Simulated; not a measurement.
# RaBr2 (CdI2 type): the equilibrium volume

At what volume is RaBr2 (CdI2 type) free of pressure? The cell was built by placing the elements on the sites of a structure type; the runs don't test whether it is the stable form.

Program: an electronic-structure code. Level of theory: DFT PBE, scalar-relativistic, plane waves, PAW. These are calculated values, not measurements.

## (1) The system as given

It takes space group P-3m1 (No. 164, trigonal). The conventional cell has a = 5.030 Å, b = 5.030 Å, c = 8.114 Å, α = 90.00°, β = 90.00°, γ = 120.00°. Ra (site symmetry -3m) is surrounded by 6 Br at 3.55 Å. Br (site symmetry 3m) is surrounded by 3 Ra at 3.55 Å.

As a file:

```cif
data_structure
_symmetry_space_group_name_H-M 'P-3m1'
_symmetry_Int_Tables_number 164
_cell_length_a 5.0299
_cell_length_b 5.0299
_cell_length_c 8.1142
_cell_angle_alpha 90.000
_cell_angle_beta 90.000
_cell_angle_gamma 120.000
_cell_volume 177.78
loop_
_atom_site_label
_atom_site_type_symbol
_atom_site_symmetry_multiplicity
_atom_site_Wyckoff_symbol
_atom_site_fract_x
_atom_site_fract_y
_atom_site_fract_z
_atom_site_occupancy
Ra1 Ra 1 a 0.00000 0.00000 0.00000 1
Br1 Br 2 d 0.33333 0.66667 0.25200 1
```

## (2) At the starting volume (PBE, 4×4×4 mesh)

Contents of input.yaml:

```yaml
crystal:
  lattice:
    - [5.0298706133, 0.0, 0.0]
    - [-2.5149353067, 4.3559957289, 0.0]
    - [0.0, 0.0, 8.1142252347]
  atoms:
    - { symbol: Ra, position: [0.0, 0.0, 0.0] }
    - { symbol: Br, position: [0.3333333333, 0.6666666667, 0.252] }
    - { symbol: Br, position: [0.6666666667, 0.3333333333, 0.748] }
basis:
  ecutwfc: 600
  ecutrho_ratio: 5
kpoints:
  mp_grid: { grid: [4, 4, 4] }
hamiltonian:
  xc: pbe
scf:
  occupations: { method: gaussian, width: 0.05 }
output:
  forces: true
  stress: true
  eigenvalues: true
```

The program printed (excerpt; [...] marks lines left out):

```text
Warning: RAYON_NUM_THREADS=2 ignored (pool sized by the plan → 2); use --threads N
[...]
Pseudopotentials: kind: paw
Pseudopotential: Ra, paw, valence charge 20, recommended cutoff 540 eV (normal), Ra.paw
Pseudopotential: Br, paw, valence charge 7, recommended cutoff 420 eV (normal), Br.paw
Functional definition: PBE
[...]
Crystal: 3 atoms, lattice volume = 177.783 Å³
Basis set: ecut = 600 eV, 5919 PW (Γ), exchange–correlation on 90×90×150 points (8 copies of the dense FFT grid, shifted against one another)
Bands: 21, of which v1, the nominal top of the filled ones, is band 17 counted from 1 (16 counted from 0)
Symmetry: 12 space group operations
Space group: P-3m1 (ITA 164), of the structure as read, at distance tolerance 5.6e-5 Å
[...]
SCF iter   8: F=-20930.484589 eV  HF=-20930.484589 eV  |F-HF|=4.12e-8  |Δ(HF+E_count)|=   7.56e-7  Δρ=4.85e-6  dr2=6.78e-8  ethr=2.94e-10  ⟨swp⟩=11.0  Hψ=2023  notcnv=0
[...]
SCF converged after 8 iterations
Free energy (F): -20930.484589 eV
[...]
E sigma→0 (E₀):  -20930.484589 eV
Fermi energy:    2.149099 eV
[...]
--- Forces (eV/Å), atoms counted from 1 ---
  atom   1  Ra    -0.00000000    -0.00000000     0.00000000
  atom   2  Br     0.00000000    -0.00000000    -0.91285063
  atom   3  Br    -0.00000000     0.00000000     0.91285063
[...]
--- Stress (GPa, compression-positive) ---
       -1.524411      -0.000000      -0.000000
       -0.000000      -1.524411       0.000000
       -0.000000      -0.000000      -3.422437
  P = ⅓ Tr σ = -2.1571 GPa (-21.571 kbar)
--- Band table (eV; the first three rows and the last of 13) ---
[... band rows left out ...]
[...]
```

It took 24 s on 2 threads of an x86-64 CPU, shared host; peak memory 0.77 GiB.

This gives: volume 59.261 Å³/atom, pressure -2.16 GPa, mesh gap 3.89 eV.

## (3) Shape and atoms relaxed at this volume (PBE, 4×4×4 mesh)

Changes to input.yaml since step 2:

```diff
@@ -22 +22,5 @@
   eigenvalues: true
+relax:
+  f_tol: 0.04
+  max_steps: 40
+  cell: { stress_tol: 0.4, fix: [volume] }
```

The program printed:

```text
Warning: RAYON_NUM_THREADS=2 ignored (pool sized by the plan → 2); use --threads N
Engine: dft, x86_64-unknown-linux-gnu
Pseudopotentials: kind: paw
Pseudopotential: Ra, paw, valence charge 20, recommended cutoff 540 eV (normal), Ra.paw
Pseudopotential: Br, paw, valence charge 7, recommended cutoff 420 eV (normal), Br.paw
Functional definition: PBE
  parameter kappa = 0.804
  parameter beta = 0.06672455060314922
  exchange = pbe_x(kappa = kappa, mu = beta*pi^2/3)
  correlation = pbe_c(beta = beta)
Crystal: 3 atoms, lattice volume = 177.783 Å³
Basis set: ecut = 600 eV, 5919 PW (Γ), exchange–correlation on 90×90×150 points (8 copies of the dense FFT grid, shifted against one another)
Bands: 21, of which v1, the nominal top of the filled ones, is band 17 counted from 1 (16 counted from 0)
Symmetry: 12 space group operations
Space group: P-3m1 (ITA 164), of the structure as read, at distance tolerance 5.6e-5 Å
k-points: 13 of 64
Non-local potential: Ra, projectors of the file, l = 0: 3, l = 1: 3, l = 2: 3, l = 3: 3
Non-local potential: Br, projectors of the file, l = 0: 2, l = 1: 2, l = 2: 2
PAW form: soft (Blöchl's): semilocal exchange-correlation on the pseudo side does not see the compensation charge
PAW one-centre angular grid: Ra, 590 points (default); XC on 64 Gauss nodes
PAW one-centre angular grid: Br, 110 points (default); XC on 64 Gauss nodes
Initial density: superposition of atomic densities (chi_scale 0.1, normalization cell, long waves kept (reshape's long-wave potential 0.21 eV rms))
Initial wavefunctions: pseudopotential atomic-orbital guess
Functional: x = pbe(κ = 0.804, μ = 0.2195149727645171), c = pbe(β = 0.06672455060314922)
SCF iter   1: F=—  HF=-20933.637362 eV  |F-HF|=—  |Δ(HF+E_count)|=         —  Δρ=4.13e-2  dr2=1.14e1  ethr=3.10e-3  ⟨swp⟩=11.6  Hψ=2053  notcnv=0
preconditioner: auto → Resta (q_TF=auto, 2.071 Å⁻¹)  ε∞=2.7  [insulator: Δε(μ)=2.556 eV  Ē_g=9.904 eV  σ=0.050 eV  W_gap=1.00  n_scr=22 (ndim 8)  ℏωp=13.1 eV  f_vac=0.204  D(μ)=0.00/eV (n_scr^D=0)  ε∞_Penn≈2.7]
SCF iter   2: F=—  HF=-20930.704098 eV  |F-HF|=—  |Δ(HF+E_count)|=    2.93e0  Δρ=1.19e-2  dr2=5.96e-1  ethr=3.10e-3  ⟨swp⟩=6.0  Hψ=890  notcnv=0
SCF iter   3: F=—  HF=-20930.507807 eV  |F-HF|=—  |Δ(HF+E_count)|=   1.96e-1  Δρ=5.98e-3  dr2=1.43e-1  ethr=1.75e-3  ⟨swp⟩=3.4  Hψ=505  notcnv=0
SCF iter   4: F=—  HF=-20930.478532 eV  |F-HF|=—  |Δ(HF+E_count)|=   2.93e-2  Δρ=1.34e-3  dr2=5.19e-3  ethr=4.20e-4  ⟨swp⟩=4.2  Hψ=574  notcnv=0  defer=1
SCF iter   5: F=—  HF=-20930.483914 eV  |F-HF|=—  |Δ(HF+E_count)|=   5.38e-3  Δρ=3.36e-4  dr2=4.48e-4  ethr=1.53e-5  ⟨swp⟩=2.0  Hψ=450  notcnv=0
SCF iter   6: F=—  HF=-20930.484483 eV  |F-HF|=—  |Δ(HF+E_count)|=   5.69e-4  Δρ=6.27e-5  dr2=1.76e-5  ethr=1.32e-6  ⟨swp⟩=2.2  Hψ=456  notcnv=0
SCF iter   7: F=—  HF=-20930.484589 eV  |F-HF|=—  |Δ(HF+E_count)|=   1.06e-4  Δρ=1.62e-5  dr2=7.02e-7  ethr=5.17e-8  ⟨swp⟩=2.0  Hψ=398  notcnv=0
SCF iter   8: F=-20930.484589 eV  HF=-20930.484589 eV  |F-HF|=4.11e-8  |Δ(HF+E_count)|=   7.56e-7  Δρ=4.85e-6  dr2=6.78e-8  ethr=2.94e-10  ⟨swp⟩=11.0  Hψ=2023  notcnv=0
SCF 1 converged in 8 iterations: F = -20930.484589 eV  dr2 = 6.78e-8
relax step   1: F+E_penalty+E_count = -20930.48458941 eV  Δ(F+E_penalty+E_count) = +0.000e0 eV  max|allowed force component| = 9.129e-1 eV/Å  Δτ_max = 0.0000 Å  P = -2.157 GPa  Ω = 177.783 Å³  fix = [volume]  reactions: volume -2.157 GPa  (8 SCF iters, dr2 threshold 1.00e-7 eV, accepted)
[... 12 lines left out ...]
relax step   2: F+E_penalty+E_count = -20930.77632434 eV  Δ(F+E_penalty+E_count) = -2.917e-1 eV  max|allowed force component| = 5.093e-1 eV/Å  Δτ_max = 0.1943 Å  P = -1.241 GPa  Ω = 177.783 Å³  energy of the carried Pulay correction = -1.300e-19 eV  fix = [volume]  reactions: volume -1.241 GPa  (6 SCF iters, dr2 threshold 3.00e-7 eV, accepted)
[... 10 lines left out ...]
relax step   3: F+E_penalty+E_count = -20930.89700757 eV  Δ(F+E_penalty+E_count) = -1.207e-1 eV  max|allowed force component| = 9.732e-2 eV/Å  Δτ_max = 0.1980 Å  P = -0.123 GPa  Ω = 177.783 Å³  energy of the carried Pulay correction = -1.300e-19 eV  fix = [volume]  reactions: volume -0.123 GPa  (6 SCF iters, dr2 threshold 3.00e-7 eV, accepted)
[... 9 lines left out ...]
relax step   4: F+E_penalty+E_count = -20930.90283880 eV  Δ(F+E_penalty+E_count) = -5.831e-3 eV  max|allowed force component| = 2.114e-3 eV/Å  Δτ_max = 0.0452 Å  P = +0.124 GPa  Ω = 177.783 Å³  energy of the carried Pulay correction = +2.601e-19 eV  fix = [volume]  reactions: volume +0.124 GPa  (5 SCF iters, dr2 threshold 3.00e-7 eV, accepted)
[... 10 lines left out ...]
relax step   5: F+E_penalty+E_count = -20930.90283891 eV  Δ(F+E_penalty+E_count) = -1.017e-7 eV  max|allowed force component| = 2.139e-3 eV/Å  Δτ_max = 0.0000 Å  P = +0.124 GPa  Ω = 177.783 Å³  fix = [volume]  reactions: volume +0.124 GPa  stress off target by 1.72e-1 GPa on what of the cell is left free  SCF on the basis re-selected at this cell (its energy is not comparable with the rows above)  (4 SCF iters)
basis re-selected at this cell: Δ(F+E_penalty+E_count) = -1.017e-7 eV, ΔP = -0.000 GPa vs the last step (what re-selecting the basis moved, of the pressure what is left beyond the Pulay correction that the steps carried, after the strain that the cell walked since its last selection, with what the two solves' SCF thresholds leave and, on support functions, any second-order correction that the steps lacked; it is no measure of the basis error at this ecutwfc). The dense FFT grid was sized anew with the basis: this SCF ran on 48×48×72 points, the steps before it on 45×45×75, so part of this shift can come from that change (see relax.cell in the input reference). This SCF's stress stands 1.72e-1 GPa from its target on what of the cell is left free (relax.cell.stress_tol is 4.00e-1 GPa) and its largest allowed force component is 2.14e-3 eV/Å (relax.f_tol is 4.00e-2 eV/Å): within both
SCF converged after 4 iterations
Free energy (F): -20930.902839 eV
Harris-Foulkes:  -20930.902839 eV  (|F-HF|=1.66e-8)
Internal energy: -20930.902839 eV  (E = F + TS)
E sigma→0 (E₀):  -20930.902839 eV
Fermi energy:    2.290457 eV
--- Per-component energies (eV) ---
  E_band       = -775.544627
  E_kinetic    = 591.970762
  E_local      = -5259.787873  (includes V_loc(G=0)·N_el)
  E_nonlocal   = 625.707966
  E_hartree    = 2057.222014
  E_xc         = -1128.164950
  E_vxc        = -402.769625  (∫ρ·V_xc dr)
  E_paw        = -15921.578850  (= ΣΔE_a)
  E_vpaw       = -445.110552  (= ΣTr[D̂ρ^β])
  E_aug_tail   = 0.000227  (compensation charges beyond the density's cutoff)
  E_ewald      = -1896.272135
  E_smearing   = -0.000000  (= −TS)
  E_closure    = 0.000000  (closes the sum)
  Σ components = -20930.902839   (vs F -20930.902839, Δ=0.00e0)
--- Forces (eV/Å), atoms counted from 1 ---
  atom   1  Ra     0.00000000     0.00000000     0.00000000
  atom   2  Br    -0.00000000    -0.00000000    -0.00213933
  atom   3  Br     0.00000000     0.00000000     0.00213933
  max |Σ_I F_I| component: 5.78e-19 eV/Å
--- Stress (GPa, compression-positive) ---
        0.209947       0.000000       0.000000
        0.000000       0.209947       0.000000
        0.000000       0.000000      -0.048595
  P = ⅓ Tr σ = 0.1238 GPa (1.238 kbar)
--- Band table (eV; the first three rows and the last of 13) ---
  k-point 0: bands = ["-61.3106", "-61.3028", "-61.3028", "-61.2853", "-61.2853", "-27.2757", "-12.2742", "-12.2501", "-8.9836", "-8.9836", "-8.8505", "-0.9271", "-0.8069", "-0.8069", "-0.0577", "-0.0577", "0.0274", "4.5202", "6.1429", "6.1429", "6.9098"]
  k-point 1: bands = ["-61.3106", "-61.3028", "-61.3028", "-61.2853", "-61.2853", "-27.2757", "-12.2761", "-12.2482", "-8.9835", "-8.9835", "-8.8505", "-0.8880", "-0.8043", "-0.8043", "-0.0618", "-0.0618", "-0.0404", "4.7549", "6.1290", "6.1290", "6.7064"]
  k-point 2: bands = ["-61.3106", "-61.3028", "-61.3028", "-61.2853", "-61.2853", "-27.2757", "-12.2777", "-12.2466", "-8.9835", "-8.9835", "-8.8506", "-0.8426", "-0.8017", "-0.8017", "-0.1135", "-0.0659", "-0.0659", "5.1023", "6.1154", "6.1154", "6.2572"]
  k-point 12: bands = ["-61.3106", "-61.3028", "-61.3028", "-61.2853", "-61.2853", "-27.2692", "-12.3490", "-12.2469", "-9.1058", "-8.9649", "-8.8806", "-0.9429", "-0.5509", "-0.4898", "-0.2984", "-0.1621", "-0.0218", "6.0173", "6.1831", "6.8844", "6.9828"]
--- Relaxed structure (4 steps of the walk, 4 accepted, 1 SCFs on fresh bases) ---
  F+E_penalty+E_count = -20930.90283891 eV   max|allowed force component| = 2.139e-3 eV/Å   (the final SCF, on the basis selected at the relaxed cell)
  cell:  # Å, volume = 177.7834 Å³
    - [5.07828379396878, 2.9145317562798976e-11, 6.202060915181326e-33]
    - [-2.539141897009631, 4.397922773189212, -2.8026336627123852e-33]
    - [1.0005211476381256e-32, 5.558450820211808e-34, 7.960250803864155]
  atoms:
    - { symbol: Ra, position: [3.753918728510135e-35, 1.657999167326817e-35, 6.329394411027229e-35] }
    - { symbol: Br, position: [0.3333333333333334, 0.6666666666666666, 0.1980688772880085] }
    - { symbol: Br, position: [0.6666666666666666, 0.3333333333333333, 0.8019311227119914] }
```

It took 96 s on 2 threads of an x86-64 CPU, shared host; peak memory 0.81 GiB.

Step by step:

| step | energy from step 1 (meV/atom) | largest force component (eV/Å) | pressure (GPa) | volume (Å³/atom) |
| --- | --- | --- | --- | --- |
| 1 | 0.0 | 0.913 | -2.16 | 59.261 |
| 2 | -97.2 | 0.509 | -1.24 | 59.261 |
| 3 | -137.5 | 0.097 | -0.12 | 59.261 |
| 4 | -139.4 | 0.002 | 0.12 | 59.261 |
| 5 | -139.4 | 0.002 | 0.12 | 59.261 |

Step 1 is the start. Step 5 repeats the geometry before it on a plane-wave basis chosen anew for the final cell, which leaves the energy as it was. The run keeps the 12 symmetry operations that it found, so it can't reach a distortion that breaks them.

Read off: volume 59.261 Å³/atom, pressure 0.12 GPa, gap on the mesh 4.46 eV.

[end of part 1 of 3]
